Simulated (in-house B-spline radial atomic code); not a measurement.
# Cf: a test of the box radius

Aim: see how the result and the number of iterations for Cf depend on the box radius.

Method: non-relativistic PBE, spin-polarised, spherical fractional occupations, point nucleus, basis-set limit. Code: in-house B-spline radial atomic code version 1.

## Step 1: The system

| Quantity | Value |
| --- | --- |
| element | californium (Z = 98) |
| charge | 0 |
| electrons | 98 |
| configuration | [Rn] 5f10 7s2 |
| Hamiltonian | non-relativistic |
| nucleus | point |

The outer shells:

[Rn] 5f10 7s2
```
[Rn] core
5f [↑↓][↑↓][↑↓][↑ ][↑ ][↑ ][↑ ]
7s [↑↓]
```

Where spins are not typed, each open shell is filled with up spins first.

A run counts as converged when the orbital gradient is under the tolerance times 98 hartree (or under the basis's noise floor) and the energy moved by less than 1e-8 hartree times the root of its size. Energy differences under 9e-05 hartree are noise.

## Step 2: Reference run with standard settings

Settings of the run:

```ini
Z = 98
electrons = 98.0
configuration = [Rn] 5f10 7s2
hamiltonian = nr
method = pbe,pbe
spin_polarised = True
knot_spacing = 0.22
spline_order = 8
gauss_points = 12
box_radius = 50
max_iterations = 70
damping = 0.5
damped_steps = 3
diis_vectors = 10
tolerance = 1e-08
start = Thomas-Fermi
```

The run is started by

```
$ python run_scf.py task.json out
```

task.json lists these runs, among others, and the program works through them in turn.

Results of the run (chosen fields of its result record, rounded):

```text
{
  "status": "converged",
  "scf [iteration, energy, orbital gradient]": [
    [1, -29784.6357284, 1.31],
    [2, -29792.4564242, 0.962],
    [3, -29821.0565679, 0.167],
    [4, -29821.964991, 0.0549],
    [5, -29822.1005407, 0.0292],
    [6, -29822.1321305, 0.00301],
    [7, -29822.1325127, 0.00118],
    [8, -29822.132521, 0.00103],
    [9, -29822.1325656, 3.67e-05],
    [10, -29822.1325657, 2.33e-06],
    [11, -29822.1325657, 3.1e-07]
  ],
  "energy [hartree]": {"total": -29822.1325657, "kinetic": 29816.4826729, "nuclear": -70768.4300068, "coulomb": 11613.1835747, "xc": -483.368806532},
  "orbitals [hartree, bohr; first row names the columns]": [
    ["name", "occ", "eps", "<r>"],
    ["1s up", 1.0, -4209.4459, 0.015423],
    ["1s down", 1.0, -4209.4459, 0.015423],
    ["2s up", 1.0, -739.38895, 0.064395],
    ["2s down", 1.0, -739.3869, 0.064395],
    ["2p up", 3.0, -716.92623, 0.054259],
    ["2p down", 3.0, -716.92508, 0.054259],
    ["3s up", 1.0, -190.06559, 0.15954],
    ["3s down", 1.0, -190.03866, 0.15954],
    ["3p up", 3.0, -178.92054, 0.15104],
    ["3p down", 3.0, -178.89579, 0.15104],
    ["3d up", 5.0, -158.09552, 0.13052],
    ["3d down", 5.0, -158.0773, 0.13051],
    ["4s up", 1.0, -49.372203, 0.33657],
    ["4s down", 1.0, -49.362312, 0.33654],
    ["4p up", 3.0, -44.109185, 0.33489],
    ["4p down", 3.0, -44.098567, 0.33485],
    ["4d up", 5.0, -34.264407, 0.32873],
    ["4d down", 5.0, -34.251542, 0.32868],
    ["5s up", 1.0, -10.720353, 0.6835],
    ["5s down", 1.0, -10.634828, 0.68262],
    ["5p up", 3.0, -8.6007862, 0.70869],
    ["5p down", 3.0, -8.5121768, 0.70774],
    ["4f up", 7.0, -20.529326, 0.31101],
    ["4f down", 7.0, -20.50875, 0.31096],
    ["5d up", 5.0, -4.850801, 0.77642],
    ["5d down", 5.0, -4.7567855, 0.77558],
    ["6s up", 1.0, -1.418927, 1.5553],
    ["6s down", 1.0, -1.3634736, 1.572],
    ["6p up", 3.0, -0.84381606, 1.7621],
    ["6p down", 3.0, -0.8012215, 1.7886],
    ["5f up", 7.0, -0.48714095, 1.0785],
    ["5f down", 3.0, -0.39825269, 1.0976],
    ["7s up", 1.0, -0.12304351, 4.653],
    ["7s down", 1.0, -0.11964426, 4.7249]
  ],
  "sum_r [bohr^k]": {"-1": 722.1268, "1": 60.71412, "2": 106.3343},
  "density_at_nucleus [bohr^-3]": 680823.6,
  "spin_density_at_nucleus [bohr^-3]": 0.3935415,
  "mass_velocity [hartree]": -7979.265,
  "darwin [hartree]": 5580.99
}
```

Run time: 0.32 s. Hardware: 1 thread, shared host.

## Step 3: Box radius 2

The settings differ from step 2 so:

```diff
@@ -9,3 +9,3 @@
 gauss_points = 12
-box_radius = 50
+box_radius = 2.0
 max_iterations = 70
```

From the record:

```text
{
  "status": "converged",
  "warnings": ["5s up reaches the box edge", "5s down reaches the box edge", "5p up reaches the box edge", "5p down reaches the box edge", "5d up reaches the box edge", "5d down reaches the box edge", "6s up has a positive eigenvalue: unbound, held by the box", "6s down has a positive eigenvalue: unbound, held by the box", "6p up has a positive eigenvalue: unbound, held by the box", "6p down has a positive eigenvalue: unbound, held by the box", "5f up has a positive eigenvalue: unbound, held by the box", "5f down has a positive eigenvalue: unbound, held by the box", "7s up has a positive eigenvalue: unbound, held by the box", "7s down has a positive eigenvalue: unbound, held by the box"],
  "scf [iteration, energy, orbital gradient]": [
    [1, -29788.9632539, 1.3],
    [2, -29790.2845884, 0.221],
    [3, -29790.5505958, 0.0465],
    [4, -29790.5655891, 0.0148],
    [5, -29790.5669525, 0.00577],
    [6, -29790.5671798, 0.000335],
    [7, -29790.5671803, 1.29e-05],
    [8, -29790.5671803, 7e-06],
    [9, -29790.5671803, 9.62e-08]
  ],
  "energy [hartree]": {"total": -29790.5671803, "kinetic": 29923.9648948, "nuclear": -71134.1450923, "coulomb": 11908.9897894, "xc": -489.376772286},
  "orbitals [hartree, bohr; first row names the columns]": [
    ["name", "occ", "eps", "<r>"],
    ["1s up", 1.0, -4205.8021, 0.015423],
    ["1s down", 1.0, -4205.8023, 0.015423],
    ["2s up", 1.0, -735.87636, 0.064398],
    ["2s down", 1.0, -735.87435, 0.064398],
    ["2p up", 3.0, -713.39632, 0.054262],
    ["2p down", 3.0, -713.39526, 0.054262],
    ["3s up", 1.0, -186.64597, 0.15957],
    ["3s down", 1.0, -186.61901, 0.15956],
    ["3p up", 3.0, -175.49342, 0.15107],
    ["3p down", 3.0, -175.46868, 0.15107],
    ["3d up", 5.0, -154.655, 0.13055],
    ["3d down", 5.0, -154.63683, 0.13054],
    ["4s up", 1.0, -46.087676, 0.33698],
    ["4s down", 1.0, -46.078101, 0.33695],
    ["4p up", 3.0, -40.823467, 0.33536],
    ["4p down", 3.0, -40.813171, 0.33533],
    ["4d up", 5.0, -30.97517, 0.32936],
    ["4d down", 5.0, -30.962588, 0.32932],
    ["5s up", 1.0, -7.7912321, 0.69307],
    ["5s down", 1.0, -7.7052811, 0.69221],
    ["5p up", 3.0, -5.7054229, 0.72156],
    ["5p down", 3.0, -5.6164856, 0.7207],
    ["4f up", 7.0, -17.22876, 0.31203],
    ["4f down", 7.0, -17.208362, 0.31198],
    ["5d up", 5.0, -2.0430548, 0.79762],
    ["5d down", 5.0, -1.9495851, 0.79708],
    ["6s up", 1.0, 1.5067042, 1.2389],
    ["6s down", 1.0, 1.5731631, 1.2411],
    ["6p up", 3.0, 2.3911386, 1.2537],
    ["6p down", 3.0, 2.4538325, 1.2558],
    ["5f up", 7.0, 2.2311535, 0.9829],
    ["5f down", 3.0, 2.3236918, 0.98466],
    ["7s up", 1.0, 9.274341, 1.2184],
    ["7s down", 1.0, 9.3348742, 1.2176]
  ],
  "sum_r [bohr^k]": {"-1": 725.8586, "1": 49.32813, "2": 43.9483},
  "energy_minus_base [hartree]": 31.5653853
}
```

Wall time 0.12 s (1 thread, shared host).

energy_minus_base is the energy less that of the reference run.

It converged, but the warnings show orbitals that are unbound or carry amplitude at the edge of the box (from a small box or a coarse basis), so the numbers can't be trusted as the atom's.

## Step 4: Box radius 3

The settings differ from step 3 so:

```diff
@@ -9,3 +9,3 @@
 gauss_points = 12
-box_radius = 2.0
+box_radius = 3.0
 max_iterations = 70
```

From the record:

```text
{
  "status": "converged",
  "warnings": ["5p up reaches the box edge", "5p down reaches the box edge", "5d up reaches the box edge", "5d down reaches the box edge", "6s up reaches the box edge", "6s down reaches the box edge", "6p up reaches the box edge", "6p down reaches the box edge", "5f up has a positive eigenvalue: unbound, held by the box", "5f down has a positive eigenvalue: unbound, held by the box", "7s up has a positive eigenvalue: unbound, held by the box", "7s down has a positive eigenvalue: unbound, held by the box"],
  "scf [iteration, energy, orbital gradient]": [
    [1, -29814.4406117, 1.31],
    [2, -29814.4353714, 0.396],
    [3, -29817.0804821, 0.0522],
    [4, -29817.18018, 0.0197],
    [5, -29817.1763992, 0.018],
    [6, -29817.184935, 0.00465],
    [7, -29817.1857396, 0.000479],
    [8, -29817.1857475, 3.37e-06],
    [9, -29817.1857475, 1.54e-07]
  ],
  "energy [hartree]": {"total": -29817.1857475, "kinetic": 29834.725509, "nuclear": -70865.6464155, "coulomb": 11698.5456406, "xc": -484.810481478},
  "orbitals [hartree, bohr; first row names the columns]": [
    ["name", "occ", "eps", "<r>"],
    ["1s up", 1.0, -4208.4762, 0.015423],
    ["1s down", 1.0, -4208.4763, 0.015423],
    ["2s up", 1.0, -738.4464, 0.064396],
    ["2s down", 1.0, -738.44448, 0.064396],
    ["2p up", 3.0, -715.9799, 0.05426],
    ["2p down", 3.0, -715.97887, 0.05426],
    ["3s up", 1.0, -189.13971, 0.15954],
    ["3s down", 1.0, -189.11394, 0.15954],
    ["3p up", 3.0, -177.99369, 0.15105],
    ["3p down", 3.0, -177.97002, 0.15104],
    ["3d up", 5.0, -157.16708, 0.13052],
    ["3d down", 5.0, -157.14968, 0.13052],
    ["4s up", 1.0, -48.458259, 0.33661],
    ["4s down", 1.0, -48.448907, 0.33658],
    ["4p up", 3.0, -43.195078, 0.33494],
    ["4p down", 3.0, -43.185035, 0.3349],
    ["4d up", 5.0, -33.349991, 0.32879],
    ["4d down", 5.0, -33.337789, 0.32875],
    ["5s up", 1.0, -9.8399166, 0.68437],
    ["5s down", 1.0, -9.7576068, 0.68352],
    ["5p up", 3.0, -7.7233814, 0.70999],
    ["5p down", 3.0, -7.6380803, 0.70908],
    ["4f up", 7.0, -19.614586, 0.31111],
    ["4f down", 7.0, -19.594971, 0.31106],
    ["5d up", 5.0, -3.9834017, 0.77995],
    ["5d down", 5.0, -3.892979, 0.77921],
    ["6s up", 1.0, -0.68293225, 1.5189],
    ["6s down", 1.0, -0.62849987, 1.5285],
    ["6p up", 3.0, -0.083552768, 1.622],
    ["6p down", 3.0, -0.037535275, 1.6319],
    ["5f up", 7.0, 0.33339206, 1.0785],
    ["5f down", 3.0, 0.41869903, 1.089],
    ["7s up", 1.0, 2.0965501, 1.8744],
    ["7s down", 1.0, 2.1321168, 1.8709]
  ],
  "sum_r [bohr^k]": {"-1": 723.1188, "1": 54.13295, "2": 59.70592},
  "energy_minus_base [hartree]": 4.94681818
}
```

It took 0.12 s on 1 thread, shared host.

It converged, but the warnings show orbitals that are unbound or carry amplitude at the edge of the box (from a small box or a coarse basis), so the numbers can't be trusted as the atom's.

## Step 5: Box radius 5

The settings differ from step 4 so:

```diff
@@ -9,3 +9,3 @@
 gauss_points = 12
-box_radius = 3.0
+box_radius = 5.0
 max_iterations = 70
```

From the record:

```text
{
  "status": "converged",
  "warnings": ["6s up reaches the box edge", "6s down reaches the box edge", "6p up reaches the box edge", "6p down reaches the box edge", "5f up reaches the box edge", "5f down reaches the box edge", "7s up has a positive eigenvalue: unbound, held by the box", "7s down has a positive eigenvalue: unbound, held by the box"],
  "scf [iteration, energy, orbital gradient]": [
    [1, -29817.6994506, 1.31],
    [2, -29815.7436094, 0.474],
    [3, -29821.3711259, 0.0921],
    [4, -29821.6492921, 0.0305],
    [5, -29821.5460806, 0.0568],
    [6, -29821.6959081, 0.00607],
    [7, -29821.6974554, 0.000413],
    [8, -29821.6974615, 4.62e-05],
    [9, -29821.6974616, 4.26e-06],
    [10, -29821.6974616, 6.39e-07]
  ],
  "energy [hartree]": {"total": -29821.6974616, "kinetic": 29818.14753, "nuclear": -70787.204874, "coulomb": 11630.9437776, "xc": -483.583895166},
  "orbitals [hartree, bohr; first row names the columns]": [
    ["name", "occ", "eps", "<r>"],
    ["1s up", 1.0, -4209.2576, 0.015423],
    ["1s down", 1.0, -4209.2576, 0.015423],
    ["2s up", 1.0, -739.20304, 0.064395],
    ["2s down", 1.0, -739.20101, 0.064395],
    ["2p up", 3.0, -716.74, 0.054259],
    ["2p down", 3.0, -716.73886, 0.054259],
    ["3s up", 1.0, -189.88112, 0.15954],
    ["3s down", 1.0, -189.85434, 0.15954],
    ["3p up", 3.0, -178.73602, 0.15104],
    ["3p down", 3.0, -178.71139, 0.15104],
    ["3d up", 5.0, -157.91089, 0.13052],
    ["3d down", 5.0, -157.89277, 0.13051],
    ["4s up", 1.0, -49.187998, 0.33657],
    ["4s down", 1.0, -49.178165, 0.33654],
    ["4p up", 3.0, -43.924971, 0.33489],
    ["4p down", 3.0, -43.914415, 0.33485],
    ["4d up", 5.0, -34.080184, 0.32873],
    ["4d down", 5.0, -34.067392, 0.32868],
    ["5s up", 1.0, -10.537225, 0.68351],
    ["5s down", 1.0, -10.452104, 0.68264],
    ["5p up", 3.0, -8.4176934, 0.70871],
    ["5p down", 3.0, -8.3295086, 0.70777],
    ["4f up", 7.0, -20.345187, 0.31102],
    ["4f down", 7.0, -20.32472, 0.31097],
    ["5d up", 5.0, -4.6679069, 0.7765],
    ["5d down", 5.0, -4.5743655, 0.77568],
    ["6s up", 1.0, -1.2447412, 1.5634],
    ["6s down", 1.0, -1.1898612, 1.5809],
    ["6p up", 3.0, -0.6754732, 1.7774],
    ["6p down", 3.0, -0.63376158, 1.8046],
    ["5f up", 7.0, -0.30707072, 1.0839],
    ["5f down", 3.0, -0.21897503, 1.1036],
    ["7s up", 1.0, 0.17314404, 3.0789],
    ["7s down", 1.0, 0.1828761, 3.0847]
  ],
  "sum_r [bohr^k]": {"-1": 722.3184, "1": 57.66715, "2": 77.74596},
  "energy_minus_base [hartree]": 0.43510411
}
```

Run time: 0.14 s. Hardware: 1 thread, shared host.

It converged, but the warnings show orbitals that are unbound or carry amplitude at the edge of the box (from a small box or a coarse basis), so the numbers can't be trusted as the atom's.

## Step 6: Box radius 7.5

The settings differ from step 5 so:

```diff
@@ -9,3 +9,3 @@
 gauss_points = 12
-box_radius = 5.0
+box_radius = 7.5
 max_iterations = 70
```

From the record:

```text
{
  "status": "converged",
  "warnings": ["6s down reaches the box edge", "6p up reaches the box edge", "6p down reaches the box edge", "5f up reaches the box edge", "5f down reaches the box edge", "7s up reaches the box edge", "7s down reaches the box edge"],
  "scf [iteration, energy, orbital gradient]": [
    [1, -29817.6099293, 1.31],
    [2, -29815.2552761, 0.489],
    [3, -29821.7908587, 0.0936],
    [4, -29822.0434811, 0.0286],
    [5, -29821.956813, 0.0524],
    [6, -29822.083573, 0.006],
    [7, -29822.0849534, 0.000273],
    [8, -29822.0849553, 3.56e-05],
    [9, -29822.0849553, 3.88e-06],
    [10, -29822.0849553, 1.31e-06],
    [11, -29822.0849553, 4.03e-08]
  ],
  "energy [hartree]": {"total": -29822.0849553, "kinetic": 29816.7323434, "nuclear": -70773.4157252, "coulomb": 11618.016879, "xc": -483.418452538},
  "orbitals [hartree, bohr; first row names the columns]": [
    ["name", "occ", "eps", "<r>"],
    ["1s up", 1.0, -4209.3955, 0.015423],
    ["1s down", 1.0, -4209.3955, 0.015423],
    ["2s up", 1.0, -739.33891, 0.064395],
    ["2s down", 1.0, -739.33686, 0.064395],
    ["2p up", 3.0, -716.87615, 0.054259],
    ["2p down", 3.0, -716.875, 0.054259],
    ["3s up", 1.0, -190.01575, 0.15954],
    ["3s down", 1.0, -189.98884, 0.15954],
    ["3p up", 3.0, -178.8707, 0.15104],
    ["3p down", 3.0, -178.84596, 0.15104],
    ["3d up", 5.0, -158.04566, 0.13052],
    ["3d down", 5.0, -158.02746, 0.13051],
    ["4s up", 1.0, -49.322376, 0.33657],
    ["4s down", 1.0, -49.312492, 0.33654],
    ["4p up", 3.0, -44.059357, 0.33489],
    ["4p down", 3.0, -44.048746, 0.33485],
    ["4d up", 5.0, -34.214579, 0.32873],
    ["4d down", 5.0, -34.201722, 0.32868],
    ["5s up", 1.0, -10.670616, 0.6835],
    ["5s down", 1.0, -10.58514, 0.68262],
    ["5p up", 3.0, -8.5510461, 0.70869],
    ["5p down", 3.0, -8.4624877, 0.70774],
    ["4f up", 7.0, -20.479514, 0.31101],
    ["4f down", 7.0, -20.45895, 0.31096],
    ["5d up", 5.0, -4.8010628, 0.77642],
    ["5d down", 5.0, -4.7071059, 0.77559],
    ["6s up", 1.0, -1.3699571, 1.5565],
    ["6s down", 1.0, -1.3145818, 1.5734],
    ["6p up", 3.0, -0.79579472, 1.7667],
    ["6p down", 3.0, -0.75339107, 1.794],
    ["5f up", 7.0, -0.4376781, 1.0797],
    ["5f down", 3.0, -0.34891541, 1.0993],
    ["7s up", 1.0, -0.074823405, 4.0319],
    ["7s down", 1.0, -0.070507158, 4.0605]
  ],
  "sum_r [bohr^k]": {"-1": 722.1777, "1": 59.47451, "2": 92.37031},
  "energy_minus_base [hartree]": 0.04761036
}
```

Run time: 0.15 s. Hardware: 1 thread, shared host.

It converged, but the warnings show orbitals that are unbound or carry amplitude at the edge of the box (from a small box or a coarse basis), so the numbers can't be trusted as the atom's.

## Step 7: Box radius 10

The settings differ from step 6 so:

```diff
@@ -9,3 +9,3 @@
 gauss_points = 12
-box_radius = 7.5
+box_radius = 10.0
 max_iterations = 70
```

From the record:

```text
{
  "status": "converged",
  "warnings": ["7s up reaches the box edge", "7s down reaches the box edge"],
  "scf [iteration, energy, orbital gradient]": [
    [1, -29817.4226323, 1.31],
    [2, -29814.906458, 0.495],
    [3, -29821.84077, 0.0946],
    [4, -29822.0879071, 0.0275],
    [5, -29822.0086642, 0.0504],
    [6, -29822.1256949, 0.00594],
    [7, -29822.1269876, 0.000228],
    [8, -29822.1269886, 2.64e-05],
    [9, -29822.1269886, 2.92e-06],
    [10, -29822.1269886, 1.37e-06],
    [11, -29822.1269886, 3.58e-08]
  ],
  "energy [hartree]": {"total": -29822.1269886, "kinetic": 29816.5245886, "nuclear": -70769.5461848, "coulomb": 11614.2743204, "xc": -483.379712774},
  "orbitals [hartree, bohr; first row names the columns]": [
    ["name", "occ", "eps", "<r>"],
    ["1s up", 1.0, -4209.4346, 0.015423],
    ["1s down", 1.0, -4209.4346, 0.015423],
    ["2s up", 1.0, -739.37769, 0.064395],
    ["2s down", 1.0, -739.37564, 0.064395],
    ["2p up", 3.0, -716.91496, 0.054259],
    ["2p down", 3.0, -716.91381, 0.054259],
    ["3s up", 1.0, -190.05436, 0.15954],
    ["3s down", 1.0, -190.02744, 0.15954],
    ["3p up", 3.0, -178.90932, 0.15104],
    ["3p down", 3.0, -178.88457, 0.15104],
    ["3d up", 5.0, -158.08429, 0.13052],
    ["3d down", 5.0, -158.06607, 0.13051],
    ["4s up", 1.0, -49.360977, 0.33657],
    ["4s down", 1.0, -49.351087, 0.33654],
    ["4p up", 3.0, -44.097959, 0.33489],
    ["4p down", 3.0, -44.087342, 0.33485],
    ["4d up", 5.0, -34.253181, 0.32873],
    ["4d down", 5.0, -34.240317, 0.32868],
    ["5s up", 1.0, -10.70914, 0.6835],
    ["5s down", 1.0, -10.623623, 0.68262],
    ["5p up", 3.0, -8.5895728, 0.70869],
    ["5p down", 3.0, -8.5009717, 0.70774],
    ["4f up", 7.0, -20.518102, 0.31101],
    ["4f down", 7.0, -20.497528, 0.31096],
    ["5d up", 5.0, -4.8395875, 0.77642],
    ["5d down", 5.0, -4.7455817, 0.77558],
    ["6s up", 1.0, -1.4078269, 1.5555],
    ["6s down", 1.0, -1.3523909, 1.5723],
    ["6p up", 3.0, -0.83286163, 1.7628],
    ["6p down", 3.0, -0.79030479, 1.7895],
    ["5f up", 7.0, -0.47596829, 1.0787],
    ["5f down", 3.0, -0.38710247, 1.0979],
    ["7s up", 1.0, -0.11433881, 4.4777],
    ["7s down", 1.0, -0.11082376, 4.529]
  ],
  "sum_r [bohr^k]": {"-1": 722.1382, "1": 60.35029, "2": 101.5777},
  "energy_minus_base [hartree]": 0.00557709073
}
```

Wall time 0.16 s (1 thread, shared host).

It converged, but the warnings show orbitals that are unbound or carry amplitude at the edge of the box (from a small box or a coarse basis), so the numbers can't be trusted as the atom's.

(Part 1 of 2 ends here.)
